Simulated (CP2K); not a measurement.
**C2H6ClNSi (SMILES CN(C)[Si]Cl), step by step**

Wanted: a structure relaxation (GFN2-xTB), then a geometry optimisation (GFN2-xTB), then a structure relaxation (GFN2-xTB), then a structure relaxation (GFN2-xTB), then a structure relaxation (GFN2-xTB), then a structure relaxation (GFN2-xTB) of C2H6ClNSi. 

Program for the calculation: CP2K 2026.2.

4 further runs of the same task are left out: 3 that didn't finish, 1 set aside as unsound or not needed.

### 1 The molecule

C2H6ClNSi: 11 atoms, total charge 0, spin state singlet. SMILES: `CN(C)[Si]Cl`. One bond was lengthened or shortened from a relaxed shape. The run starts from this shape.

Bond lengths: C1–N2 1.451 Å, N2–C3 1.444 Å, N2–Si4 1.539 Å, Si4–Cl5 2.109 Å, C1–H6 1.096 Å, C1–H7 1.094 Å, C1–H8 1.096 Å, C3–H9 1.088 Å, C3–H10 1.096 Å, C3–H11 1.096 Å. Some angles: C1–N2–C3 112.7°, C1–N2–Si4 115.8°, C3–N2–Si4 131.5°, N2–Si4–Cl5 101.6°, N2–C1–H6 111.0°, N2–C1–H7 110.3°, N2–C1–H8 111.0°, N2–C3–H9 110.6°, N2–C3–H10 110.5°, N2–C3–H11 110.5°.

### 2 A structure relaxation at GFN2-xTB (held atoms (4, 2), held value 1.5392 angstrom, restraint k 0.5 a.u.) (run 1)

qs.inp

```
&GLOBAL
   PROJECT qs
   RUN_TYPE GEO_OPT
   PRINT_LEVEL LOW
&END GLOBAL

&FORCE_EVAL
   METHOD QS
   &DFT
      # Quickstep
      &QS
         METHOD XTB
         EPS_DEFAULT 1.0E-10
         &XTB
            GFN_TYPE TBLITE
            &TBLITE
               METHOD GFN2
            &END TBLITE
            CHECK_ATOMIC_CHARGES F
         &END XTB
      &END QS
      &POISSON
         PERIODIC NONE
         POISSON_SOLVER ANALYTIC
      &END POISSON
      # SCF settings
      &SCF
         SCF_GUESS ATOMIC
         EPS_SCF 1.0E-07
         MAX_SCF 150
         ADDED_MOS 4
         &DIAGONALIZATION
            ALGORITHM STANDARD
         &END DIAGONALIZATION
         &MIXING
            METHOD DIRECT_P_MIXING
            ALPHA 0.4
         &END MIXING
         &SMEAR ON
            METHOD FERMI_DIRAC
            ELECTRONIC_TEMPERATURE [K] 300
         &END SMEAR
      &END SCF
      # extra output
      &PRINT
         &MOMENTS
            PERIODIC F
            REFERENCE COM
            MAX_MOMENT 1
         &END MOMENTS
         &MULLIKEN OFF
         &END MULLIKEN
         &HIRSHFELD OFF
         &END HIRSHFELD
      &END PRINT
   &END DFT
   &SUBSYS
      # vacuum box
      &CELL
         ABC 18.1 20.8 19.2
         PERIODIC NONE
      &END CELL
      &COORD
         C     -0.206399     1.226674    -0.625659
         N      0.042301    -0.195726    -0.483759
         C      0.108901    -0.614626     0.897041
         Si     0.185400    -0.985200    -1.797300
         Cl     0.521100    -2.941400    -1.083100
         H      0.589501     1.812874    -0.152559
         H     -0.249599     1.499774    -1.683859
         H     -1.158399     1.506474    -0.160459
         H      0.302601    -1.682926     0.963241
         H      0.907501    -0.077826     1.422341
         H     -0.834099    -0.394526     1.411041
      &END COORD
      &TOPOLOGY
         &CENTER_COORDINATES
         &END CENTER_COORDINATES
      &END TOPOLOGY
      &COLVAR
         &DISTANCE
            ATOMS 4 2
         &END DISTANCE
      &END COLVAR
   &END SUBSYS
&END FORCE_EVAL

# ionic moves
&MOTION
   &GEO_OPT
      OPTIMIZER BFGS
      MAX_ITER 100
      MAX_FORCE 0.001
      RMS_FORCE 6.7E-04
   &END GEO_OPT
   &CONSTRAINT
      &COLLECTIVE
         COLVAR 1
         INTERMOLECULAR T
         TARGET [angstrom] 1.5392
         &RESTRAINT
            K 0.5
         &END RESTRAINT
      &END COLLECTIVE
   &END CONSTRAINT
   &PRINT
      &TRAJECTORY
         &EACH
            GEO_OPT 1
         &END EACH
      &END TRAJECTORY
      &FORCES ON
         &EACH
            GEO_OPT 1
         &END EACH
      &END FORCES
      &RESTART OFF
      &END RESTART
      &RESTART_HISTORY OFF
      &END RESTART_HISTORY
   &END PRINT
&END MOTION
```

The run is started by

```console
$ OMP_NUM_THREADS=1 cp2k.psmp -i qs.inp -o qs.out
```

The program printed:

```text
CP2K| version string:                                       CP2K version 2026.2
[...]
 GLOBAL| Method name                                                        CP2K
[...]
 GLOBAL| Run type                                                        GEO_OPT
[...]
                             - Atoms:                                         11
[...]
                             - Spherical basis functions:                     36
[...]
 Number of electrons:                                                         30
[...]
  *** SCF run converged in    23 steps ***
[...]
 ENERGY| Total FORCE_EVAL ( QS ) energy [hartree]            -16.541957943123041
[...]
 OPT| Step number                                                              0
[...]
 OPT| Total energy [hartree]                                      -16.5419579431
[...]
 OPT| Step number                                                              7
[...]
 OPT| Total energy [hartree]                                      -16.5531991170
[...]
 OPT| Step number                                                              8
[...]
 OPT| Total energy [hartree]                                      -16.5532001613
[...]
 ***                    GEOMETRY OPTIMIZATION COMPLETED                      ***
[...]
  *** SCF run converged in     1 steps ***
[...]
  Fermi energy:                                                -0.26403510817177
[...]
 TB_DIPOLE| Moment [Debye]         -0.61756090       3.58625589      -0.91110185
 TB_DIPOLE| Derivative [a.u.]       0.00000000       0.00000000       0.00000000
 ENERGY| Total FORCE_EVAL ( QS ) energy [hartree]            -16.553200161288007
[...]
```

It took 1.6 s on 1 thread of AMD EPYC 7R43 (Zen 3), shared host; peak memory 0.19 GiB.

Step by step:

```tsv
step	energy from the first frame kept (eV)
1	0.0000
2	-0.1246
3	-0.1301
4	-0.1325
5	-0.1335
6	-0.1340
7	-0.1343
8	-0.1343
9	-0.1343
```

After the run. Bond lengths: C1–N2 1.447 Å, N2–C3 1.451 Å, N2–Si4 1.595 Å, Si4–Cl5 2.101 Å, C1–H6 1.094 Å, C1–H7 1.087 Å, C1–H8 1.094 Å, C3–H9 1.086 Å, C3–H10 1.094 Å, C3–H11 1.094 Å. Some angles: C1–N2–C3 110.3°, C1–N2–Si4 119.6°, C3–N2–Si4 130.1°, N2–Si4–Cl5 104.1°, N2–C1–H6 110.4°, N2–C1–H7 109.9°, N2–C1–H8 110.4°, N2–C3–H9 110.2°, N2–C3–H10 110.2°, N2–C3–H11 110.2°.

### 3 A geometry optimisation at GFN2-xTB (held atoms (4, 2), held value 1.6247 angstrom, restraint k 0.5 a.u.) (run 2)

qs.inp

```
&GLOBAL
 PROJECT_NAME qs
 RUN_TYPE GEO_OPT
 PRINT_LEVEL LOW
&END GLOBAL

&FORCE_EVAL
 METHOD QS
 &DFT
  &QS
   METHOD XTB
   EPS_DEFAULT 1.0E-10
   &XTB
    GFN_TYPE TBLITE
    &TBLITE
     METHOD GFN2
    &END TBLITE
    CHECK_ATOMIC_CHARGES F
   &END XTB
  &END QS
  &POISSON
   PERIODIC NONE
   POISSON_SOLVER ANALYTIC
  &END POISSON
  &SCF
   SCF_GUESS ATOMIC
   EPS_SCF 1.0E-07
   MAX_SCF 150
   ADDED_MOS 4
   &DIAGONALIZATION
    ALGORITHM STANDARD
   &END DIAGONALIZATION
   &MIXING
    METHOD DIRECT_P_MIXING
    ALPHA 0.4
   &END MIXING
   &SMEAR ON
    METHOD FERMI_DIRAC
    ELECTRONIC_TEMPERATURE [K] 300
   &END SMEAR
  &END SCF
  &PRINT
   &MOMENTS
    PERIODIC F
    REFERENCE COM
    MAX_MOMENT 1
   &END MOMENTS
   &MULLIKEN OFF
   &END MULLIKEN
   &HIRSHFELD OFF
   &END HIRSHFELD
  &END PRINT
 &END DFT
 &SUBSYS
  &CELL
   ABC 18.1 20.8 19.3
   PERIODIC NONE
  &END CELL
  &COORD
   C     -0.214348     1.270528    -0.552694
   N      0.034352    -0.151872    -0.410794
   C      0.100952    -0.570772     0.970006
   Si     0.185400    -0.985200    -1.797300
   Cl     0.521100    -2.941400    -1.083100
   H      0.581552     1.856728    -0.079594
   H     -0.257548     1.543628    -1.610894
   H     -1.166348     1.550328    -0.087494
   H      0.294652    -1.639072     1.036206
   H      0.899552    -0.033972     1.495306
   H     -0.842048    -0.350672     1.484006
  &END COORD
  &TOPOLOGY
   &CENTER_COORDINATES
   &END CENTER_COORDINATES
  &END TOPOLOGY
  &COLVAR
   &DISTANCE
    ATOMS 4 2
   &END DISTANCE
  &END COLVAR
 &END SUBSYS
&END FORCE_EVAL

&MOTION
 &GEO_OPT
  OPTIMIZER BFGS
  MAX_ITER 100
  MAX_FORCE 0.001
  RMS_FORCE 6.7E-04
 &END GEO_OPT
 &CONSTRAINT
  &COLLECTIVE
   COLVAR 1
   INTERMOLECULAR T
   TARGET [angstrom] 1.6247
   &RESTRAINT
    K 0.5
   &END RESTRAINT
  &END COLLECTIVE
 &END CONSTRAINT
 &PRINT
  &TRAJECTORY
   &EACH
    GEO_OPT 1
   &END EACH
  &END TRAJECTORY
  &FORCES ON
   &EACH
    GEO_OPT 1
   &END EACH
  &END FORCES
  &RESTART OFF
  &END RESTART
  &RESTART_HISTORY OFF
  &END RESTART_HISTORY
 &END PRINT
&END MOTION
```

The run is started by

```console
$ OMP_NUM_THREADS=1 cp2k.psmp -i qs.inp -o qs.out
```

The program printed:

```text
CP2K| version string:                                       CP2K version 2026.2
[...]
 GLOBAL| Method name                                                        CP2K
[...]
 GLOBAL| Run type                                                        GEO_OPT
[...]
                             - Atoms:                                         11
[...]
                             - Spherical basis functions:                     36
[...]
 Number of electrons:                                                         30
[...]
  *** SCF run converged in    23 steps ***
[...]
 ENERGY| Total FORCE_EVAL ( QS ) energy [hartree]            -16.562891012197824
[...]
 OPT| Step number                                                              0
[...]
 OPT| Total energy [hartree]                                      -16.5628910122
[...]
 OPT| Step number                                                              7
[...]
 OPT| Total energy [hartree]                                      -16.5652223622
[...]
 OPT| Step number                                                              8
[...]
 OPT| Total energy [hartree]                                      -16.5652226862
[...]
 ***                    GEOMETRY OPTIMIZATION COMPLETED                      ***
[...]
  *** SCF run converged in     1 steps ***
[...]
  Fermi energy:                                                -0.26786561092601
[...]
 TB_DIPOLE| Moment [Debye]         -0.57950818       3.37098456      -1.05196388
 TB_DIPOLE| Derivative [a.u.]       0.00000000       0.00000000       0.00000000
 ENERGY| Total FORCE_EVAL ( QS ) energy [hartree]            -16.565222686229749
[...]
```

Wall time 1.7 s (1 thread of AMD EPYC 7R43 (Zen 3), shared host); peak memory 0.18 GiB.

Step by step:

```tsv
step	energy from the first frame kept (eV)
1	0.0000
2	-0.0311
3	-0.0334
4	-0.0347
5	-0.0352
6	-0.0356
7	-0.0357
8	-0.0357
9	-0.0357
```

After the run. Bond lengths: C1–N2 1.444 Å, N2–C3 1.447 Å, N2–Si4 1.649 Å, Si4–Cl5 2.095 Å, C1–H6 1.094 Å, C1–H7 1.087 Å, C1–H8 1.094 Å, C3–H9 1.086 Å, C3–H10 1.094 Å, C3–H11 1.094 Å. Some angles: C1–N2–C3 111.0°, C1–N2–Si4 119.4°, C3–N2–Si4 129.6°, N2–Si4–Cl5 103.4°, N2–C1–H6 110.5°, N2–C1–H7 109.9°, N2–C1–H8 110.5°, N2–C3–H9 110.3°, N2–C3–H10 110.3°, N2–C3–H11 110.3°.

### 4 A geometry optimisation at GFN2-xTB (held atoms (4, 2), held value 1.7102 angstrom, restraint k 0.5 a.u.) (run 3)

calc.inp

```
&GLOBAL
   PROJECT_NAME calc
   RUN_TYPE GEO_OPT
   PRINT_LEVEL LOW
&END GLOBAL
&FORCE_EVAL
   METHOD Quickstep
   &DFT
      CHARGE 0
      MULTIPLICITY 1
      &QS
         METHOD XTB
         EPS_DEFAULT 1.0E-10
         &XTB
            GFN_TYPE TBLITE
            &TBLITE
               METHOD GFN2
            &END TBLITE
            CHECK_ATOMIC_CHARGES F
         &END XTB
      &END QS
      &POISSON
         PERIODIC NONE
         POISSON_SOLVER ANALYTIC
      &END POISSON
      &SCF
         SCF_GUESS ATOMIC
         EPS_SCF 1.0E-07
         MAX_SCF 150
         ADDED_MOS 4
         &DIAGONALIZATION
            ALGORITHM STANDARD
         &END DIAGONALIZATION
         &MIXING
            METHOD DIRECT_P_MIXING
            ALPHA 0.4
         &END MIXING
         &SMEAR ON
            METHOD FERMI_DIRAC
            ELECTRONIC_TEMPERATURE [K] 300
         &END SMEAR
      &END SCF
      &PRINT
         &MOMENTS
            PERIODIC F
            REFERENCE COM
            MAX_MOMENT 1
         &END MOMENTS
         &MULLIKEN OFF
         &END MULLIKEN
         &HIRSHFELD OFF
         &END HIRSHFELD
      &END PRINT
   &END DFT
   &SUBSYS
      &CELL
         ABC [angstrom] 18.1 20.8 19.4
         PERIODIC NONE
      &END CELL
      &COORD
         C     -0.222297     1.314382    -0.479729
         N      0.026403    -0.108018    -0.337829
         C      0.093003    -0.526918     1.042971
         Si     0.185400    -0.985200    -1.797300
         Cl     0.521100    -2.941400    -1.083100
         H      0.573603     1.900582    -0.006629
         H     -0.265497     1.587482    -1.537929
         H     -1.174297     1.594182    -0.014529
         H      0.286703    -1.595218     1.109171
         H      0.891603     0.009882     1.568271
         H     -0.849997    -0.306818     1.556971
      &END COORD
      &TOPOLOGY
         &CENTER_COORDINATES
         &END CENTER_COORDINATES
      &END TOPOLOGY
      &COLVAR
         &DISTANCE
            ATOMS 4 2
         &END DISTANCE
      &END COLVAR
   &END SUBSYS
&END FORCE_EVAL
&MOTION
   &GEO_OPT
      OPTIMIZER BFGS
      MAX_ITER 100
      MAX_FORCE 0.001
      RMS_FORCE 6.7E-04
   &END GEO_OPT
   &CONSTRAINT
      &COLLECTIVE
         COLVAR 1
         INTERMOLECULAR T
         TARGET [angstrom] 1.7102
         &RESTRAINT
            K 0.5
         &END RESTRAINT
      &END COLLECTIVE
   &END CONSTRAINT
   &PRINT
      &TRAJECTORY
         &EACH
            GEO_OPT 1
         &END EACH
      &END TRAJECTORY
      &FORCES ON
         &EACH
            GEO_OPT 1
         &END EACH
      &END FORCES
      &RESTART OFF
      &END RESTART
      &RESTART_HISTORY OFF
      &END RESTART_HISTORY
   &END PRINT
&END MOTION
```

The run is started by

```console
$ OMP_NUM_THREADS=1 cp2k.psmp calc.inp > calc.out
```

The program printed:

```text
CP2K| version string:                                       CP2K version 2026.2
[...]
 GLOBAL| Method name                                                        CP2K
[...]
 GLOBAL| Run type                                                        GEO_OPT
[...]
                             - Atoms:                                         11
[...]
                             - Spherical basis functions:                     36
[...]
 Number of electrons:                                                         30
[...]
  *** SCF run converged in    23 steps ***
[...]
 ENERGY| Total FORCE_EVAL ( QS ) energy [hartree]            -16.568226070266235
[...]
 OPT| Step number                                                              0
[...]
 OPT| Total energy [hartree]                                      -16.5682260703
[...]
 OPT| Step number                                                              6
[...]
 OPT| Total energy [hartree]                                      -16.5688502352
[...]
 OPT| Step number                                                              7
[...]
 OPT| Total energy [hartree]                                      -16.5688506756
[...]
 ***                    GEOMETRY OPTIMIZATION COMPLETED                      ***
[...]
  *** SCF run converged in     1 steps ***
[...]
  Fermi energy:                                                -0.27211139710041
[...]
 TB_DIPOLE| Moment [Debye]         -0.53518869       3.12025694      -1.22632609
 TB_DIPOLE| Derivative [a.u.]       0.00000000       0.00000000       0.00000000
 ENERGY| Total FORCE_EVAL ( QS ) energy [hartree]            -16.568850675621931
[...]
```

Wall time 1.8 s (1 thread of AMD EPYC 7R43 (Zen 3), shared host); peak memory 0.18 GiB.

Steps, from the record of the run:

```tsv
step	energy from the first frame kept (eV)
1	0.0000
2	-0.0041
3	-0.0050
4	-0.0063
5	-0.0065
6	-0.0066
7	-0.0066
8	-0.0066
```

After the run. Bond lengths: C1–N2 1.442 Å, N2–C3 1.444 Å, N2–Si4 1.711 Å, Si4–Cl5 2.088 Å, C1–H6 1.095 Å, C1–H7 1.087 Å, C1–H8 1.095 Å, C3–H9 1.086 Å, C3–H10 1.095 Å, C3–H11 1.095 Å. Some angles: C1–N2–C3 111.8°, C1–N2–Si4 119.2°, C3–N2–Si4 129.0°, N2–Si4–Cl5 102.7°, N2–C1–H6 110.6°, N2–C1–H7 109.8°, N2–C1–H8 110.6°, N2–C3–H9 110.4°, N2–C3–H10 110.3°, N2–C3–H11 110.4°.

### 5 A structure relaxation at GFN2-xTB (held atoms (4, 2), held value 1.7957 angstrom, restraint k 0.5 a.u.) (run 4)

mol.inp

```
&FORCE_EVAL
   METHOD QS
   &DFT
      &QS
         METHOD XTB
         EPS_DEFAULT 1.0E-10
         &XTB
            GFN_TYPE TBLITE
            &TBLITE
               METHOD GFN2
            &END TBLITE
            CHECK_ATOMIC_CHARGES F
         &END XTB
      &END QS
      ! isolated system
      &POISSON
         PERIODIC NONE
         POISSON_SOLVER ANALYTIC
      &END POISSON
      ! self-consistent field
      &SCF
         SCF_GUESS ATOMIC
         EPS_SCF 1.0E-07
         MAX_SCF 150
         ADDED_MOS 4
         &DIAGONALIZATION
            ALGORITHM STANDARD
         &END DIAGONALIZATION
         &MIXING
            METHOD DIRECT_P_MIXING
            ALPHA 0.4
         &END MIXING
         &SMEAR ON
            METHOD FERMI_DIRAC
            ELECTRONIC_TEMPERATURE [K] 300
         &END SMEAR
      &END SCF
      &PRINT
         &MOMENTS
            PERIODIC F
            REFERENCE COM
            MAX_MOMENT 1
         &END MOMENTS
         &MULLIKEN OFF
         &END MULLIKEN
         &HIRSHFELD OFF
         &END HIRSHFELD
      &END PRINT
   &END DFT
   &SUBSYS
      &CELL
         ABC 18.1 20.9 19.4
         PERIODIC NONE
      &END CELL
      &COORD
         C     -0.230246     1.358236    -0.406764
         N      0.018454    -0.064164    -0.264864
         C      0.085054    -0.483064     1.115936
         Si     0.185400    -0.985200    -1.797300
         Cl     0.521100    -2.941400    -1.083100
         H      0.565654     1.944436     0.066336
         H     -0.273446     1.631336    -1.464964
         H     -1.182246     1.638036     0.058436
         H      0.278754    -1.551364     1.182136
         H      0.883654     0.053736     1.641236
         H     -0.857946    -0.262964     1.629936
      &END COORD
      &TOPOLOGY
         &CENTER_COORDINATES
         &END CENTER_COORDINATES
      &END TOPOLOGY
      &COLVAR
         &DISTANCE
            ATOMS 4 2
         &END DISTANCE
      &END COLVAR
   &END SUBSYS
&END FORCE_EVAL

! ionic moves
&MOTION
   &GEO_OPT
      OPTIMIZER BFGS
      MAX_ITER 100
      MAX_FORCE 0.001
      RMS_FORCE 6.7E-04
   &END GEO_OPT
   &CONSTRAINT
      &COLLECTIVE
         COLVAR 1
         INTERMOLECULAR T
         TARGET [angstrom] 1.7957
         &RESTRAINT
            K 0.5
         &END RESTRAINT
      &END COLLECTIVE
   &END CONSTRAINT
   ! extra output
   &PRINT
      &TRAJECTORY
         &EACH
            GEO_OPT 1
         &END EACH
      &END TRAJECTORY
      &FORCES ON
         &EACH
            GEO_OPT 1
         &END EACH
      &END FORCES
      &RESTART OFF
      &END RESTART
      &RESTART_HISTORY OFF
      &END RESTART_HISTORY
   &END PRINT
&END MOTION

&GLOBAL
   PROJECT_NAME mol
   RUN_TYPE GEO_OPT
   PRINT_LEVEL LOW
&END GLOBAL
```

The run is started by

```console
$ OMP_NUM_THREADS=1 cp2k.psmp mol.inp > mol.out
```

The program printed:

```text
CP2K| version string:                                       CP2K version 2026.2
[...]
 GLOBAL| Method name                                                        CP2K
[...]
 GLOBAL| Run type                                                        GEO_OPT
[...]
                             - Atoms:                                         11
[...]
                             - Spherical basis functions:                     36
[...]
 Number of electrons:                                                         30
[...]
  *** SCF run converged in    23 steps ***
[...]
 ENERGY| Total FORCE_EVAL ( QS ) energy [hartree]            -16.565082102386025
[...]
 OPT| Step number                                                              0
[...]
 OPT| Total energy [hartree]                                      -16.5650821024
[...]
 OPT| Step number                                                              8
[...]
 OPT| Total energy [hartree]                                      -16.5663884355
[...]
 OPT| Step number                                                              9
[...]
 OPT| Total energy [hartree]                                      -16.5663888484
[...]
 ***                    GEOMETRY OPTIMIZATION COMPLETED                      ***
[...]
  *** SCF run converged in     1 steps ***
[...]
  Fermi energy:                                                -0.27670141276875
[...]
 TB_DIPOLE| Moment [Debye]         -0.48630005       2.84221941      -1.42976113
 TB_DIPOLE| Derivative [a.u.]       0.00000000       0.00000000       0.00000000
 ENERGY| Total FORCE_EVAL ( QS ) energy [hartree]            -16.566388848440329
[...]
```

Wall time 2 s (1 thread of AMD EPYC 7R43 (Zen 3), shared host); peak memory 0.18 GiB.

Step by step:

```tsv
step	energy from the first frame kept (eV)
1	0.0000
2	-0.0366
3	-0.0391
4	-0.0414
5	-0.0428
6	-0.0437
7	-0.0438
8	-0.0439
9	-0.0439
10	-0.0439
```

After the run. Bond lengths: C1–N2 1.439 Å, N2–C3 1.440 Å, N2–Si4 1.780 Å, Si4–Cl5 2.082 Å, C1–H6 1.096 Å, C1–H7 1.087 Å, C1–H8 1.096 Å, C3–H9 1.086 Å, C3–H10 1.096 Å, C3–H11 1.096 Å. Some angles: C1–N2–C3 112.6°, C1–N2–Si4 119.0°, C3–N2–Si4 128.4°, N2–Si4–Cl5 101.9°, N2–C1–H6 110.7°, N2–C1–H7 109.8°, N2–C1–H8 110.7°, N2–C3–H9 110.5°, N2–C3–H10 110.4°, N2–C3–H11 110.5°.

(Part 1 of 2 ends here.)
